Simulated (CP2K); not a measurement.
# SiHBr (SMILES [SiH]Br): PM6

What is the vertical ionisation energy of SiHBr at PM6? 

The calculation is run with CP2K 2026.2.

1 further run of the same task is left out (set aside as unsound or not needed).

## Step 1: The system as given

SiHBr: 3 atoms, total charge 0, spin state singlet. As SMILES, `[SiH]Br`. Geometry: relaxed at PBE0-D4/def2-TZVP.

Bond lengths: Si1–Br2 2.245 Å, Si1–H3 1.527 Å. Angles: Br2–Si1–H3 94.0°.

## Step 2: Energy and forces at PM6

Contents of molecule.xyz:

```xyz
3

Si    -0.624700     0.521900    -0.296100
Br     1.340900     0.401500     0.781400
H     -0.727100    -0.988300    -0.498600
```

Contents of job.inp:

```
&FORCE_EVAL
   METHOD Quickstep
   &DFT
      &QS
         METHOD PM6
         EPS_DEFAULT 1.0E-10
         &SE
            &COULOMB
               CUTOFF [angstrom] 50
               RC_RANGE [angstrom] 0
            &END COULOMB
            &EXCHANGE
               CUTOFF [angstrom] 50
               RC_RANGE [angstrom] 0
            &END EXCHANGE
         &END SE
      &END QS
      &POISSON
         PERIODIC NONE
         POISSON_SOLVER ANALYTIC
      &END POISSON
      &SCF
         SCF_GUESS ATOMIC
         EPS_SCF 1.0E-07
         MAX_SCF 40
         &OT
            MINIMIZER DIIS
            PRECONDITIONER FULL_ALL
         &END OT
         &OUTER_SCF
            EPS_SCF 1.0E-07
            MAX_SCF 5
         &END OUTER_SCF
      &END SCF
      &PRINT
         &MOMENTS
            PERIODIC F
            REFERENCE COM
            MAX_MOMENT 1
         &END MOMENTS
         &MO_CUBES
            NLUMO 1
            NHOMO -1
            WRITE_CUBE F
         &END MO_CUBES
         &HIRSHFELD OFF
         &END HIRSHFELD
      &END PRINT
   &END DFT
   &SUBSYS
      &CELL
         ABC 10.1 9.5 9.3
         PERIODIC NONE
      &END CELL
      &TOPOLOGY
         COORD_FILE_NAME molecule.xyz
         COORD_FILE_FORMAT XYZ
         &CENTER_COORDINATES
         &END CENTER_COORDINATES
      &END TOPOLOGY
   &END SUBSYS
   &PRINT
      &FORCES ON
      &END FORCES
   &END PRINT
&END FORCE_EVAL
&GLOBAL
   PROJECT job
   RUN_TYPE ENERGY_FORCE
   PRINT_LEVEL MEDIUM
&END GLOBAL
```

Run with:

```
$ OMP_NUM_THREADS=1 cp2k.psmp -i job.inp > job.out 2>&1
```

Output:

```text
CP2K| version string:                                       CP2K version 2026.2
[...]
 GLOBAL| Method name                                                        CP2K
[...]
 GLOBAL| Run type                                                   ENERGY_FORCE
[...]
                             - Atoms:                                          3
[...]
                             - Spherical basis functions:                     19
[...]
 Number of electrons:                                                         12
[...]
     1 OT DIIS     0.15E+00    0.0     0.30966810        -9.9455949928 -9.95E+00
[...]
     7 OT DIIS     0.15E+00    0.0     0.00000004       -11.5043614290 -5.51E-13
  *** SCF run converged in     7 steps ***
  Core-core repulsion energy [eV]:                            187.18844866613543
  Core Hamiltonian energy [eV]:                              -474.89171990405998
  Two-electron integral energy [eV]:                          -50.69264726409549
  Electronic energy [eV]:                                    -500.23804353610774
  Total energy [eV]:                                         -313.04959486997228
  Atomic reference energy [eV]:                               314.75527982167165
  Heat of formation [kcal/mol]:                                39.33403253124144
[...]
 SE_DIPOLE| Moment [Debye]          1.55985325       0.50449479       0.91299283
 SE_DIPOLE| Derivative [a.u.]       0.00000000       0.00000000       0.00000000
 *** WARNING in qs_scf_post_se.F:140 :: Printing of MO cube files not ***
 *** implemented for Semi-Empirical method.                           ***
 ENERGY| Total FORCE_EVAL ( QS ) energy [hartree]            -11.504361429032887
 FORCES| Atomic forces [hartree/bohr]
 FORCES|   Atom     x               y               z               |f|
 FORCES|      1 -2.74903778E-03 -7.83878900E-04 -1.59888076E-03   3.27537700E-03
 FORCES|      2  1.04259807E-02  5.03805412E-03  6.26320196E-03   1.31647545E-02
 FORCES|      3 -7.67694290E-03 -4.25417522E-03 -4.66432119E-03   9.93928324E-03
 FORCES| Sum    -5.55111512E-17 -3.46944695E-17 -1.38777878E-17
 FORCES| Total atomic force                                       6.69162695E-17
[...]
```

Run time: 0.58 s. Hardware: 1 thread of Arm Neoverse V1, shared host.

## Step 3: The doublet cation, same level

molecule.xyz is that of step 2.

Contents of mol.inp:

```
&GLOBAL
    PROJECT_NAME mol
    RUN_TYPE ENERGY_FORCE
    PRINT_LEVEL MEDIUM
&END GLOBAL
&FORCE_EVAL
    METHOD QS
    &DFT
        CHARGE 1
        MULTIPLICITY 2
        UKS T
        &QS
            METHOD PM6
            EPS_DEFAULT 1.0E-10
            &SE
                &COULOMB
                    CUTOFF [angstrom] 50
                    RC_RANGE [angstrom] 0
                &END COULOMB
                &EXCHANGE
                    CUTOFF [angstrom] 50
                    RC_RANGE [angstrom] 0
                &END EXCHANGE
            &END SE
        &END QS
        &POISSON
            PERIODIC NONE
            POISSON_SOLVER ANALYTIC
        &END POISSON
        &SCF
            SCF_GUESS ATOMIC
            EPS_SCF 1.0E-07
            MAX_SCF 100
            ADDED_MOS 8
            &DIAGONALIZATION
                ALGORITHM STANDARD
            &END DIAGONALIZATION
            &MIXING
                METHOD DIRECT_P_MIXING
                ALPHA 0.4
            &END MIXING
        &END SCF
        &PRINT
            &MOMENTS
                PERIODIC F
                REFERENCE COM
                MAX_MOMENT 1
            &END MOMENTS
            &MO ON
                ENERGIES T
                OCCUPATION_NUMBERS T
                NDIGITS 6
                &EACH
                    QS_SCF 0
                &END EACH
                ADD_LAST NUMERIC
            &END MO
            &HIRSHFELD OFF
            &END HIRSHFELD
        &END PRINT
    &END DFT
    &SUBSYS
        &CELL
            ABC [angstrom] 10.1 9.5 9.3
            PERIODIC NONE
        &END CELL
        &TOPOLOGY
            COORD_FILE_NAME molecule.xyz
            COORD_FILE_FORMAT XYZ
            &CENTER_COORDINATES
            &END CENTER_COORDINATES
        &END TOPOLOGY
    &END SUBSYS
    &PRINT
        &FORCES ON
        &END FORCES
    &END PRINT
&END FORCE_EVAL
```

Run with:

```
$ OMP_NUM_THREADS=1 cp2k.psmp -i mol.inp > mol.out 2>&1
```

Output:

```text
CP2K| version string:                                       CP2K version 2026.2
[...]
 GLOBAL| Method name                                                        CP2K
[...]
 GLOBAL| Run type                                                   ENERGY_FORCE
[...]
                             - Atoms:                                          3
[...]
                             - Spherical basis functions:                     19
[...]
 Number of electrons:                                                          6
[...]
     1 P_Mix/Diag. 0.40E+00    0.0     0.48732731       -11.0125739909 -1.10E+01
[...]
    24 DIIS/Diag.  0.39E-07    0.0     0.00000005       -11.2105479171 -9.77E-14
  *** SCF run converged in    24 steps ***
  Core-core repulsion energy [eV]:                            187.18844866613543
  Core Hamiltonian energy [eV]:                              -447.60924015265505
  Two-electron integral energy [eV]:                          -89.26746225755127
  Electronic energy [eV]:                                    -492.24297128143064
  Total energy [eV]:                                         -305.05452261529524
  Atomic reference energy [eV]:                               314.75527982167165
  Heat of formation [kcal/mol]:                               223.70479328737059
[...]
 SE_DIPOLE| Moment [Debye]          7.45092864      -0.78279106       4.05293725
 SE_DIPOLE| Derivative [a.u.]       0.00000000       0.00000000       0.00000000
 ENERGY| Total FORCE_EVAL ( QS ) energy [hartree]            -11.210547917128313
 FORCES| Atomic forces [hartree/bohr]
 FORCES|   Atom     x               y               z               |f|
 FORCES|      1  3.39404927E-02 -2.11009867E-02  1.67694925E-02   4.33407956E-02
 FORCES|      2 -2.05324599E-02  1.20317653E-02 -1.02155667E-02   2.58979360E-02
 FORCES|      3 -1.34080328E-02  9.06922137E-03 -6.55392578E-03   1.74636784E-02
 FORCES| Sum     2.77555756E-17 -2.08166817E-17  2.77555756E-17
 FORCES| Total atomic force                                       4.44305997E-17
[...]
```

Wall time 0.31 s (1 thread of Arm Neoverse V1, shared host).

## Step 4: Results

At PM6:

| quantity | value |
| --- | --- |
| singlet SiHBr: total energy | -11.50436 Eh |
| singlet SiHBr: dipole moment | 1.88 D |
| singlet SiHBr: heat of formation at this unrelaxed shape | 39.3 kcal/mol |
| singlet SiHBr: largest force on an atom | 0.677 eV/Å |
| doublet cation: total energy | -11.21055 Eh |
| doublet cation: HOMO energy (highest over α and β) | -13.66 eV |
| doublet cation: LUMO energy (lowest over α and β) | -7.89 eV |
| doublet cation: heat of formation at this unrelaxed shape | 223.7 kcal/mol |
| doublet cation: largest force on an atom | 2.229 eV/Å |
| vertical ionisation energy (to the doublet cation) | 7.995 eV |

The vertical ionisation energy comes to 8.00 eV (771 kJ/mol). The largest force (singlet SiHBr) is 0.68 eV/Å: the shape isn't a stationary point for this species at this level.
